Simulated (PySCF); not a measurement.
# H2NO···C2H2···C3H3: magnetic exchange, part 2 of 2

PySCF 2.14.0. Atoms count from 0. The steps go on from the part before.

## 4. Magnetic exchange: B3LYP/def2-SVP

What the job is given:

```
{"job": {"kind": "bs", "xc": "B3LYP", "grid": 1, "basis": "def2-SVP", "rks": true}, "charge": 0, "high_spin_multiplicity": 3, "spin_sites": [[[0, 1, 2, 3], 1], [[4, 5, 6, 7, 8, 9], 1]]}
N      0.019800    -0.000000    -4.272400
O     -1.252000    -0.000300    -4.391600
H      0.516900     0.878100    -4.398900
H      0.517400    -0.877800    -4.398900
C      0.019800    -0.000000     2.459300
C      0.020100    -0.000600     3.811200
C      0.019900    -0.000000     5.030500
H     -0.781400     0.462700     1.912000
H      0.820700    -0.462300     1.911600
H      0.019700     0.000300     6.078700
C      0.019800     0.000100    -0.338400
C      0.019700     0.000100    -1.532200
H      0.019700    -0.000100     0.711300
H      0.019800    -0.000100    -2.581900
```

Method: B3LYP/def2-SVP high-spin, broken-symmetry and restricted single points, gas phase.

Log:

```text
high-spin state, multiplicity 3
final grid: 53504 points
cycle   1  E = -324.1317001672  dE = -3.955e-02  |g| = 8.808e-02  |ddm| = 1.101e+00
cycle   2  E = -324.1338357420  dE = -2.136e-03  |g| = 9.147e-02  |ddm| = 1.926e-01
cycle   3  E = -324.1375455127  dE = -3.710e-03  |g| = 3.489e-02  |ddm| = 9.883e-02
cycle   4  E = -324.1381637642  dE = -6.183e-04  |g| = 1.195e-02  |ddm| = 3.402e-02
cycle   5  E = -324.1384654765  dE = -3.017e-04  |g| = 9.245e-03  |ddm| = 4.184e-02
cycle   6  E = -324.1385264783  dE = -6.100e-05  |g| = 4.633e-03  |ddm| = 1.348e-02
cycle   7  E = -324.1385483731  dE = -2.189e-05  |g| = 2.005e-03  |ddm| = 8.504e-03
cycle   8  E = -324.1385532901  dE = -4.917e-06  |g| = 7.427e-04  |ddm| = 4.430e-03
cycle   9  E = -324.1385540627  dE = -7.725e-07  |g| = 4.775e-04  |ddm| = 2.248e-03
cycle  10  E = -324.1385541593  dE = -9.663e-08  |g| = 3.114e-04  |ddm| = 6.510e-04
cycle  11  E = -324.1385542168  dE = -5.752e-08  |g| = 7.315e-05  |ddm| = 4.130e-04
cycle  12  E = -324.1385542193  dE = -2.503e-09  |g| = 4.487e-05  |ddm| = 1.242e-04
converged SCF energy = -324.1385542193

broken-symmetry state, M_S = 0, start: spins of the second site flipped
final grid: 53504 points
cycle   1  E = -324.1379498867  dE = -4.299e-03  |g| = 1.604e-02  |ddm| = 1.217e-01
cycle   2  E = -324.1384129177  dE = -4.630e-04  |g| = 7.014e-03  |ddm| = 3.688e-02
cycle   3  E = -324.1385149763  dE = -1.021e-04  |g| = 6.514e-03  |ddm| = 2.330e-02
cycle   4  E = -324.1385409617  dE = -2.599e-05  |g| = 2.454e-03  |ddm| = 7.864e-03
cycle   5  E = -324.1385467885  dE = -5.827e-06  |g| = 1.796e-03  |ddm| = 4.655e-03
cycle   6  E = -324.1385501525  dE = -3.364e-06  |g| = 8.619e-04  |ddm| = 3.677e-03
cycle   7  E = -324.1385507764  dE = -6.239e-07  |g| = 3.895e-04  |ddm| = 1.347e-03
cycle   8  E = -324.1385509672  dE = -1.908e-07  |g| = 2.218e-04  |ddm| = 9.967e-04
cycle   9  E = -324.1385510071  dE = -3.989e-08  |g| = 4.041e-05  |ddm| = 4.157e-04
cycle  10  E = -324.1385510070  dE =  1.133e-10  |g| = 4.856e-05  |ddm| = 8.500e-05
converged SCF energy = -324.1385510070

<S^2> high spin = 2.0235, broken symmetry = 1.0234
E(HS) - E(BS) = -0.71 cm-1
J_noodleman = 0.71 cm-1
J_unprojected = 0.35 cm-1
J_yamaguchi = 0.70 cm-1

restricted closed-shell singlet
final grid: 53504 points
cycle   1  E = -302.5404329824  dE =  2.118e+01  |g| = 4.429e+00  |ddm| = 2.560e+01
cycle   2  E = -136.9690167026  dE =  1.656e+02  |g| = 1.405e+01  |ddm| = 3.597e+01
cycle   3  E = -217.8682332981  dE = -8.090e+01  |g| = 9.084e+00  |ddm| = 2.156e+01
cycle   4  E = -293.3397385547  dE = -7.547e+01  |g| = 6.622e+00  |ddm| = 1.907e+01
cycle   5  E = -316.6956740368  dE = -2.336e+01  |g| = 4.102e+00  |ddm| = 2.007e+01
cycle   6  E = -305.7099573219  dE =  1.099e+01  |g| = 4.430e+00  |ddm| = 1.211e+01
cycle   7  E = -323.1693196334  dE = -1.746e+01  |g| = 1.657e+00  |ddm| = 1.460e+01
cycle   8  E = -323.1457201189  dE =  2.360e-02  |g| = 1.816e+00  |ddm| = 2.959e+00
cycle   9  E = -323.7462229914  dE = -6.005e-01  |g| = 7.036e-01  |ddm| = 1.698e+00
cycle  10  E = -323.6202761953  dE =  1.259e-01  |g| = 9.087e-01  |ddm| = 2.301e+00
cycle  11  E = -323.7016766611  dE = -8.140e-02  |g| = 7.456e-01  |ddm| = 3.699e-01
cycle  12  E = -323.7947883062  dE = -9.311e-02  |g| = 6.550e-01  |ddm| = 4.655e-01
cycle  13  E = -323.9523792226  dE = -1.576e-01  |g| = 5.005e-01  |ddm| = 1.798e+00
cycle  14  E = -323.8890027061  dE =  6.338e-02  |g| = 5.771e-01  |ddm| = 2.550e-01
cycle  15  E = -323.8206211303  dE =  6.838e-02  |g| = 6.285e-01  |ddm| = 2.481e-01
cycle  16  E = -323.8097094784  dE =  1.091e-02  |g| = 6.563e-01  |ddm| = 6.572e-02
cycle  17  E = -323.7669697657  dE =  4.274e-02  |g| = 6.953e-01  |ddm| = 1.576e-01
cycle  18  E = -323.7775455382  dE = -1.058e-02  |g| = 6.873e-01  |ddm| = 4.521e-02
cycle  19  E = -323.8692034924  dE = -9.166e-02  |g| = 6.140e-01  |ddm| = 3.339e-01
cycle  20  E = -324.0186968886  dE = -1.495e-01  |g| = 3.719e-01  |ddm| = 5.398e-01
cycle  21  E = -323.9589818435  dE =  5.972e-02  |g| = 4.862e-01  |ddm| = 2.566e-01
cycle  22  E = -323.9874224453  dE = -2.844e-02  |g| = 4.335e-01  |ddm| = 1.062e-01
cycle  23  E = -323.8452421608  dE =  1.422e-01  |g| = 6.263e-01  |ddm| = 4.817e-01
cycle  24  E = -323.9742233014  dE = -1.290e-01  |g| = 4.722e-01  |ddm| = 4.594e-01
cycle  25  E = -323.9541998130  dE =  2.002e-02  |g| = 4.962e-01  |ddm| = 1.587e-01
cycle  26  E = -324.0016811115  dE = -4.748e-02  |g| = 4.153e-01  |ddm| = 1.239e+00
cycle  27  E = -323.9421891998  dE =  5.949e-02  |g| = 5.226e-01  |ddm| = 1.271e+00
cycle  28  E = -323.9384117824  dE =  3.777e-03  |g| = 5.265e-01  |ddm| = 3.163e-02
cycle  29  E = -323.9264073011  dE =  1.200e-02  |g| = 5.422e-01  |ddm| = 4.229e-02
cycle  30  E = -323.9349593805  dE = -8.552e-03  |g| = 5.373e-01  |ddm| = 4.418e-02
cycle  31  E = -323.9232220428  dE =  1.174e-02  |g| = 5.476e-01  |ddm| = 4.938e-02
cycle  32  E = -323.9282257349  dE = -5.004e-03  |g| = 5.424e-01  |ddm| = 4.866e-02
cycle  33  E = -323.9227814103  dE =  5.444e-03  |g| = 5.496e-01  |ddm| = 4.778e-02
cycle  34  E = -323.9128419307  dE =  9.939e-03  |g| = 5.625e-01  |ddm| = 3.986e-02
cycle  35  E = -323.9472650824  dE = -3.442e-02  |g| = 5.173e-01  |ddm| = 1.934e-01
SCF not converged, last energy = -323.9472650824
restart with level shift 0.3
final grid: 53504 points
cycle   1  E = -318.6228715254  dE =  5.101e+00  |g| = 2.889e+00  |ddm| = 3.913e+00
cycle   2  E = -235.5843940584  dE =  8.304e+01  |g| = 8.110e+00  |ddm| = 1.974e+01
cycle   3  E = -311.9476978032  dE = -7.636e+01  |g| = 4.332e+00  |ddm| = 1.879e+01
cycle   4  E = -322.8737443806  dE = -1.093e+01  |g| = 2.096e+00  |ddm| = 8.355e+00
cycle   5  E = -323.5361024334  dE = -6.624e-01  |g| = 1.077e+00  |ddm| = 1.118e+00
cycle   6  E = -323.7003574445  dE = -1.643e-01  |g| = 7.597e-01  |ddm| = 5.812e-01
cycle   7  E = -323.8055188059  dE = -1.052e-01  |g| = 4.704e-01  |ddm| = 6.726e-01
cycle   8  E = -323.4929427974  dE =  3.126e-01  |g| = 1.136e+00  |ddm| = 2.347e+00
cycle   9  E = -323.4907399443  dE =  2.203e-03  |g| = 1.129e+00  |ddm| = 1.573e-01
cycle  10  E = -323.5109964533  dE = -2.026e-02  |g| = 1.089e+00  |ddm| = 7.575e-02
...
cycle  60  E = -323.6998221968  dE = -1.323e-01  |g| = 7.464e-01  |ddm| = 4.916e-01
cycle  61  E = -323.7901304893  dE = -9.031e-02  |g| = 5.324e-01  |ddm| = 4.234e-01
cycle  62  E = -323.4764405114  dE =  3.137e-01  |g| = 1.164e+00  |ddm| = 2.296e+00
cycle  63  E = -323.4715366472  dE =  4.904e-03  |g| = 1.149e+00  |ddm| = 1.287e-01
cycle  64  E = -323.4803338401  dE = -8.797e-03  |g| = 1.131e+00  |ddm| = 5.471e-02
cycle  65  E = -323.4590399455  dE =  2.129e-02  |g| = 1.164e+00  |ddm| = 6.177e-02
cycle  66  E = -323.4578506021  dE =  1.189e-03  |g| = 1.162e+00  |ddm| = 2.499e-02
cycle  67  E = -323.4606058877  dE = -2.755e-03  |g| = 1.164e+00  |ddm| = 8.685e-02
cycle  68  E = -323.4754838128  dE = -1.488e-02  |g| = 1.143e+00  |ddm| = 8.491e-02
cycle  69  E = -323.5811947638  dE = -1.057e-01  |g| = 9.735e-01  |ddm| = 3.520e-01
cycle  70  E = -323.4900341355  dE =  9.116e-02  |g| = 1.150e+00  |ddm| = 2.527e+00
SCF not converged, last energy = -323.4900341355
```

It took 67 s on 1 thread of Arm Neoverse N1, shared host; peak memory 0.49 GiB.

The closed-shell SCF did not converge, so its energy is left aside; the high-spin and broken-symmetry states did.

Key values:

| quantity | value |
| --- | --- |
| J (Yamaguchi) | 1 cm⁻¹ |
| low less high spin, projected | 0.0 kcal/mol |

## 5. Magnetic exchange: CASSCF and SC-NEVPT2/def2-SVP (6,6)

The job, as its differences from that of step 4:

```diff
@@ -1,2 +1,2 @@
-{"job": {"kind": "bs", "xc": "B3LYP", "grid": 1, "basis": "def2-SVP", "rks": true}, "charge": 0, "high_spin_multiplicity": 3, "spin_sites": [[[0, 1, 2, 3], 1], [[4, 5, 6, 7, 8, 9], 1]]}
+{"job": {"kind": "cas", "basis": "def2-SVP", "active": "natural", "max": 6, "thr": 0.008, "zfs": false}, "charge": 0, "high_spin_multiplicity": 3, "spin_sites": [[[0, 1, 2, 3], 1], [[4, 5, 6, 7, 8, 9], 1]]}
 N      0.019800    -0.000000    -4.272400
```

Method: CASSCF and SC-NEVPT2/def2-SVP spin states, gas phase.

Log:

```text
start orbitals: natural orbitals of the high-spin HF determinant (converged)
active space: 6 electrons in 6 orbitals, 23 closed; orbitals optimised for multiplicities 3 1
macro   0  E = -322.2108237216  dE =  0.000e+00  |g| = 8.351e-02
macro   1  E = -322.2143936029  dE = -3.570e-03  |g| = 3.180e-02
macro   2  E = -322.2148579473  dE = -4.643e-04  |g| = 1.036e-02
macro   3  E = -322.2148815796  dE = -2.363e-05  |g| = 7.202e-03
macro   4  E = -322.2148927100  dE = -1.113e-05  |g| = 3.221e-03
macro   5  E = -322.2148966746  dE = -3.965e-06  |g| = 2.498e-03
macro   6  E = -322.2148984831  dE = -1.808e-06  |g| = 8.579e-04
macro   7  E = -322.2148986105  dE = -1.274e-07  |g| = 3.378e-04
macro   8  E = -322.2148986242  dE = -1.372e-08  |g| = 1.642e-04
CASSCF converged, mean energy = -322.2148986242
2S+1 = 3  root 0  E(CAS) = -322.21489909  E(NEVPT2) = -323.12412633  occupations 1.937 1.935 1.001 1.000 0.064 0.063
2S+1 = 1  root 0  E(CAS) = -322.21489816  E(NEVPT2) = -323.12412573  occupations 1.937 1.935 1.004 0.998 0.064 0.063
```

Wall time 5.3 s (1 thread of Arm Neoverse N1, shared host); peak memory 0.49 GiB.

In short:

| quantity | value |
| --- | --- |
| J (CASSCF) | 0 cm⁻¹ |
| J (NEVPT2) | 0 cm⁻¹ |
| low less high spin (NEVPT2) | 0.0 kcal/mol |
| diradical index y0 | 1.00 |

## 6. Magnetic exchange: CASSCF and SC-NEVPT2/ANO-RCC-VDZP, X2C (6,6)

The job, as its differences from that of step 5:

```diff
@@ -1,2 +1,2 @@
-{"job": {"kind": "cas", "basis": "def2-SVP", "active": "natural", "max": 6, "thr": 0.008, "zfs": false}, "charge": 0, "high_spin_multiplicity": 3, "spin_sites": [[[0, 1, 2, 3], 1], [[4, 5, 6, 7, 8, 9], 1]]}
+{"job": {"kind": "cas", "basis": "ANO-RCC-VDZP", "active": "natural", "max": 6, "thr": 0.008, "zfs": false, "orbitals": "low", "conv": 0.003, "x2c": true}, "charge": 0, "high_spin_multiplicity": 3, "spin_sites": [[[0, 1, 2, 3], 1], [[4, 5, 6, 7, 8, 9], 1]]}
 N      0.019800    -0.000000    -4.272400
```

Level: CASSCF and SC-NEVPT2/ANO-RCC-VDZP spin states, scalar X2C, gas phase.

Log:

```text
start orbitals: natural orbitals of the high-spin HF determinant (converged)
active space: 6 electrons in 6 orbitals, 23 closed; orbitals optimised for multiplicities 1
macro   0  E = -322.7263613029  dE =  0.000e+00  |g| = 8.474e-02
macro   1  E = -322.7298181261  dE = -3.457e-03  |g| = 3.208e-02
macro   2  E = -322.7302691100  dE = -4.510e-04  |g| = 1.071e-02
macro   3  E = -322.7302991036  dE = -2.999e-05  |g| = 8.003e-03
macro   4  E = -322.7303174912  dE = -1.839e-05  |g| = 4.315e-03
macro   5  E = -322.7303245167  dE = -7.026e-06  |g| = 3.487e-03
macro   6  E = -322.7303277342  dE = -3.217e-06  |g| = 1.196e-03
CASSCF converged, mean energy = -322.7303277342
2S+1 = 3  root 0  E(CAS) = -322.73032878  E(NEVPT2) = -323.67864353  occupations 1.937 1.934 1.001 1.000 0.064 0.063
2S+1 = 1  root 0  E(CAS) = -322.73032773  E(NEVPT2) = -323.67864976  occupations 1.937 1.934 1.004 0.997 0.064 0.063
```

It took 19 s on 1 thread of Arm Neoverse N1, shared host; peak memory 0.49 GiB.

J and the spin gap of this run are not to be taken as properties: the orbitals were optimised for multiplicity 1 alone, so the other state lies too high.

## 7. Magnetic exchange (C₅H₇NO (+2) (triplet)): CASSCF and SC-NEVPT2/def2-SVP (2,2), other SCF options

The job, as its differences from that of step 6:

```diff
@@ -1,2 +1,2 @@
-{"job": {"kind": "cas", "basis": "ANO-RCC-VDZP", "active": "natural", "max": 6, "thr": 0.008, "zfs": false, "orbitals": "low", "conv": 0.003, "x2c": true}, "charge": 0, "high_spin_multiplicity": 3, "spin_sites": [[[0, 1, 2, 3], 1], [[4, 5, 6, 7, 8, 9], 1]]}
+{"job": {"kind": "cas", "basis": "def2-SVP", "active": "magnetic", "zfs": true, "scf": {"max_cycle": 57}, "max_cycle": 30}, "charge": 2, "high_spin_multiplicity": 3, "spin_sites": [[[0, 1, 2, 3], 1], [[4, 5, 6, 7, 8, 9], 1]]}
 N      0.019800    -0.000000    -4.272400
```

Level: CASSCF and SC-NEVPT2/def2-SVP spin states, gas phase.

Log:

```text
start orbitals: natural orbitals of the high-spin HF determinant (not converged)
active space: 2 electrons in 2 orbitals, 24 closed; orbitals optimised for multiplicities 3 1
macro   0  E = -321.2458608518  dE =  0.000e+00  |g| = 2.418e-02
macro   1  E = -321.2460191390  dE = -1.583e-04  |g| = 1.572e-02
macro   2  E = -321.2460798552  dE = -6.072e-05  |g| = 8.194e-03
macro   3  E = -321.2461006084  dE = -2.075e-05  |g| = 5.954e-03
macro   4  E = -321.2461276811  dE = -2.707e-05  |g| = 4.949e-03
macro   5  E = -321.2461566031  dE = -2.892e-05  |g| = 7.014e-03
macro   6  E = -321.2462132467  dE = -5.664e-05  |g| = 1.398e-02
macro   7  E = -321.2464672905  dE = -2.540e-04  |g| = 5.639e-02
macro   8  E = -321.2481291467  dE = -1.662e-03  |g| = 1.308e-01
macro   9  E = -321.2542962730  dE = -6.167e-03  |g| = 4.182e-01
macro  10  E = -321.2559983498  dE = -1.702e-03  |g| = 6.433e-01
macro  11  E = -321.3628837871  dE = -1.069e-01  |g| = 2.892e-01
macro  12  E = -321.3812698453  dE = -1.839e-02  |g| = 2.607e-01
macro  13  E = -321.4009807217  dE = -1.971e-02  |g| = 9.304e-02
macro  14  E = -321.4037206359  dE = -2.740e-03  |g| = 6.196e-02
macro  15  E = -321.4046888631  dE = -9.682e-04  |g| = 2.973e-02
macro  16  E = -321.4048872771  dE = -1.984e-04  |g| = 1.663e-02
macro  17  E = -321.4049259000  dE = -3.862e-05  |g| = 7.843e-03
macro  18  E = -321.4049364998  dE = -1.060e-05  |g| = 3.802e-03
macro  19  E = -321.4049399687  dE = -3.469e-06  |g| = 2.310e-03
macro  20  E = -321.4049413276  dE = -1.359e-06  |g| = 1.506e-03
macro  21  E = -321.4049418514  dE = -5.238e-07  |g| = 9.177e-04
macro  22  E = -321.4049420263  dE = -1.749e-07  |g| = 5.666e-04
macro  23  E = -321.4049421265  dE = -1.002e-07  |g| = 4.196e-04
macro  24  E = -321.4049422055  dE = -7.901e-08  |g| = 4.053e-04
macro  25  E = -321.4049422607  dE = -5.514e-08  |g| = 2.486e-04
CASSCF converged, mean energy = -321.4049422607
2S+1 = 3  root 0  E(CAS) = -321.34578795  E(NEVPT2) = -322.24692211  occupations 1.000 1.000
2S+1 = 1  root 0  E(CAS) = -321.46409657  E(NEVPT2) = -322.39178784  occupations 1.783 0.217
2S+1 = 1  root 1  E(CAS) = -320.93870066  E(NEVPT2) = -322.12625188  occupations 1.399 0.601
2S+1 = 1  root 2  E(CAS) = -320.78933416  E(NEVPT2) = -321.99676953  occupations 1.842 0.158
D(spin-spin) = -0.6727 cm-1, E/D = 0.077
D(spin-orbit) = 0.0005 cm-1, D(total) = -0.6729 cm-1, E/D = 0.077
```

Wall time 24 s (1 thread of Arm Neoverse N1, shared host); peak memory 0.49 GiB.

What is wrong: the input is at fault (wrong charge), so its values are no properties of the molecule.

## 8. The levels compared

J for H = −2J S1·S2; the gap is low spin less high spin (projected; unprojected where the broken-symmetry state collapsed; or NEVPT2):

| step | level | geometry | J (cm⁻¹) | gap (kcal/mol) | time |
| --- | --- | --- | --- | --- | --- |
| 2 | CASSCF and SC-NEVPT2/def2-SVP (2,2) | one | 0 | 0.0 | 14 s |
| 3 | HF/def2-SVP | one | 1 | 0.0 | 10 s |
| 4 | B3LYP/def2-SVP | one | 1 | 0.0 | 67 s |
| 5 | CASSCF and SC-NEVPT2/def2-SVP (6,6) | one | 0 | 0.0 | 5.3 s |

CASSCF times leave out a start SCF that an earlier step had already made.

## 9. What came out

This closing draws on all 2 parts.

```
                                                                 quantity                                                               value
                 J (CASSCF) (step 2, CASSCF and SC-NEVPT2/def2-SVP (2,2))                                                              0 cm⁻¹
                 J (NEVPT2) (step 2, CASSCF and SC-NEVPT2/def2-SVP (2,2))                                                              0 cm⁻¹
low less high spin (NEVPT2) (step 2, CASSCF and SC-NEVPT2/def2-SVP (2,2))                                                        0.0 kcal/mol
         diradical index y0 (step 2, CASSCF and SC-NEVPT2/def2-SVP (2,2))                                                                1.00
                                                                        J  0 (CASSCF and SC-NEVPT2/def2-SVP (6,6)) to 1 cm⁻¹ (B3LYP/def2-SVP)
                                                                     runs                                  0 failed, 1 ended on unsound input
```

In words: In step 3 the high-spin state is spin-contaminated, so its J is rough. Step 6 is set aside for J and the spin gap: the orbitals were optimised for multiplicity 1 alone, so the other state lies too high. The levels with a meaningful J give a negligible coupling, from 0 to 1 cm⁻¹.
